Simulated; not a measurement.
# CH6OSSi2: the cost of one run

All numbers are computed with an electronic-structure code through its Python package. Level of theory: PBE0/def2-SVPD.

## (1) Starting point

Bond lengths: S1–C2 1.776 Å, C2–O3 1.465 Å, O3–Si4 1.623 Å, C2–Si5 1.928 Å, Si4–Si5 2.158 Å, S1–H6 1.353 Å, C2–H7 1.127 Å, Si4–H8 1.467 Å, Si4–H9 1.554 Å, Si5–H10 1.486 Å, Si5–H11 1.469 Å. Angles (14 of 20 angles, heavy atoms first): S1–C2–O3 111.9°, S1–C2–Si5 115.3°, O3–C2–Si5 98.8°, C2–O3–Si4 101.3°, O3–Si4–Si5 85.4°, C2–Si5–Si4 71.3°, S1–C2–H7 110.3°, O3–C2–H7 110.4°, Si5–C2–H7 109.6°, C2–S1–H6 100.3°, O3–Si4–H8 112.9°, O3–Si4–H9 106.0°, Si5–Si4–H8 119.1°, Si5–Si4–H9 117.6°.

The script holds or builds the structure itself.

## (2) The script

The input, ch6ossi2.py:

```python
"""Vertical ionisation energy and electron affinity of CH6OSSi2."""

from dataclasses import dataclass

import dft as az


@dataclass
class RunConfig:
    basis_set: str = "def2-SVPD"
    xc: str = "pbe0"


cfg = RunConfig()


def total_energy(molecule, charge=0, unpaired=0):
    calc = molecule.calculation().basis(gaussian=cfg.basis_set).functional(cfg.xc)
    if charge:
        calc = calc.charge(charge)
    if unpaired:
        calc = calc.spin("collinear", total=unpaired)
    report = calc.run().report
    if report["published_state_doubts"]:
        print("  doubts:", report["published_state_doubts"])
    return report["free_energy_ev"]


def main() -> None:
    geometry_ang = [
        ("S", (-0.7056, 2.152, -0.0786)),
        ("C", (0.4331, 0.8206, 0.2136)),
        ("O", (-0.015, -0.0525, 1.301)),
        ("Si", (-0.5183, -1.3564, 0.4761)),
        ("Si", (0.5436, -0.494, -1.1928)),
        ("H", (-0.7648, 2.6945, 1.1597)),
        ("H", (1.4611, 1.2273, 0.4339)),
        ("H", (-0.0379, -2.6174, 1.0514)),
        ("H", (-2.0706, -1.2782, 0.459)),
        ("H", (1.9276, -0.9999, -1.3823)),
        ("H", (-0.1878, -0.153, -2.4206)),
    ]
    geometry = az.Crystal.molecule()
    for symbol, xyz in geometry_ang:
        geometry = geometry.atom(symbol, xyz)

    # delta-SCF style differences, no relaxation
    parent = total_energy(geometry, 0, 0)
    cation = total_energy(geometry, 1, 1)
    print(f"E(N)   = {parent:.5f} eV")
    print(f"E(N-1) = {cation:.5f} eV  (1 unpaired)")
    print(f"vertical ionisation energy {cation - parent:.3f} eV")
    anion = total_energy(geometry, -1, 1)
    print(f"E(N+1) = {anion:.5f} eV  (1 unpaired)")
    print(f"vertical electron affinity {parent - anion:.3f} eV" + ("" if anion < parent else " (unbound in this basis)"))
    print(f"fundamental gap IP - EA = {cation + anion - 2 * parent:.3f} eV")


if __name__ == "__main__":
    main()
```

## (3) Launch

Launch:

```console
> python ch6ossi2.py
```

Q: Estimate wall time and peak memory on 1 thread of Arm Neoverse V2, shared host.

About 2.2 min, with a peak of 0.75 GiB.
